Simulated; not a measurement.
**GeH₄O+ (doublet): trial inputs and their diagnosis**

2 inputs are run for GeH₄O+ (doublet) as typed; the log has to tell whether the result can be used and what must change.

Method: the settings change from run to run; program: unnamed code, Gaussian basis.

17 further runs of the same task are left out: 1 for a known fault of the program, 6 that didn't finish, 10 set aside as unsound or not needed.

## Step 1: The geometry

The geometry is a PBE0/def2-TZVP stationary point (not a proven minimum) of the parent state, kept for this charge and spin. No spin-orbit coupling is included. 

6 atoms, charge 1, spin multiplicity 2.

Atoms are counted from 1 here; the program's logs count them from 0.

Bond lengths: Ge1–O2 1.783 Å, Ge1–H3 1.541 Å, Ge1–H4 1.531 Å, Ge1–H5 1.541 Å, O2–H6 0.959 Å. Angles: O2–Ge1–H3 109.9°, O2–Ge1–H4 104.3°, O2–Ge1–H5 109.9°, H3–Ge1–H4 111.4°, H3–Ge1–H5 109.7°, H4–Ge1–H5 111.4°, Ge1–O2–H6 112.7°.

## Step 2: Try 1

in.yaml

```yaml
crystal:
  periodic: [false, false, false]
  atoms:
    - {symbol: Ge, position_ang: [0.000000, -0.011677, 0.315636]}
    - {symbol: O, position_ang: [0.000000, 0.105329, -1.463675]}
    - {symbol: H, position_ang: [1.259685, -0.760144, 0.793059]}
    - {symbol: H, position_ang: [0.000000, 1.443682, 0.790510]}
    - {symbol: H, position_ang: [-1.259685, -0.760144, 0.793059]}
    - {symbol: H, position_ang: [0.000000, -0.753786, -1.890382]}
basis:
  gaussian: {orbitals: STO-3G}
total_charge: 1
magnetization: {spin_polarized: false, initial_magnetization: 1}
correlation: {method: fic_mrcisd_q, electrons: outside_noble_gas, active_space: {window: {electrons: 1, orbitals: 5}, states: [{multiplicity: 2, weights: [0.5, 1, 1, 0.5]}], root: 1}}
frozen_core: true
```

Run with:

```console
$ dft run in.yaml --threads 1 --pin off --events-out ev --progress --plain --max-ram 2393MiB
```

What it wrote:

```text
Error: YAML parse error: error: line 15 column 1: unknown field `frozen_core`, expected one of crystal, accuracy, basis, kpoints, hamiltonian, magnetization, projection, total_charge, correlation, batch, efield, external_charges, scf, relax, neb, saddle, md, ramp, phonons, dielectric, real_time, elastic, magnetic_configurations, gw, evaluate, workflow, output, checkpoint, execution
  --> <input>:15:1
   |
13 | magnetization: {spin_polarized: false, initial_magnetization: 1}
14 | correlation: {method: fic_mrcisd_q, electrons: outside_noble_gas,…
15 | frozen_core: true
   | ^ unknown field `frozen_core`, expected one of crystal, accuracy, basis, kpoints, hamiltonian, magnetization, projection, total_charge, correlation, batch, efield, external_charges, scf, relax, neb, saddle, md, ramp, phonons, dielectric, real_time, elastic, magnetic_configurations, gw, evaluate, workflow, output, checkpoint, execution
```

Run time: 0.03 s. Hardware: 1 thread of Intel Xeon at 2.50GHz, shared host.

**Diagnosis.** The run was refused. The input holds a key that the program doesn't read here. Cure: remove it or spell it as the reference does.

## Step 3: Try 2

in.yaml

```yaml
crystal:
  periodic: [false, false, false]
  atoms:
    - {symbol: Ge, position_ang: [0.000000, -0.011677, 0.315636]}
    - {symbol: O, position_ang: [0.000000, 0.105329, -1.463675]}
    - {symbol: H, position_ang: [1.259685, -0.760144, 0.793059]}
    - {symbol: H, position_ang: [0.000000, 1.443682, 0.790510]}
    - {symbol: H, position_ang: [-1.259685, -0.760144, 0.793059]}
    - {symbol: H, position_ang: [0.000000, -0.753786, -1.890382]}
basis:
  gaussian: {orbitals: cc-pVDZ}
total_charge: 1
magnetization: {spin_polarized: false, initial_magnetization: 1}
correlation: {active_space: {window: {electrons: 3, orbitals: 3}, states: [{multiplicity: 2, weights: [1, 1]}], root: 5}}
scf: {lower_state_search: off}
```

Same command.

What it wrote:

```text
Error: the active space averages no state 5, counted from zero
```

It took 0.03 s on 1 thread of Intel Xeon at 2.50GHz, shared host.

**Diagnosis.** The run was refused. The root asked for lies beyond the states averaged. Fix: average more states or name a lower root.

## Step 4: Summary

```
try                 level    ended                                                     cause    time
  1  MRCISD+Q(1,5)/STO-3G  refused  the input holds a key that the program doesn't read here  0.03 s
  2   CASSCF(3,3)/cc-pVDZ  refused        the root asked for lies beyond the states averaged  0.03 s
```

2 refused.
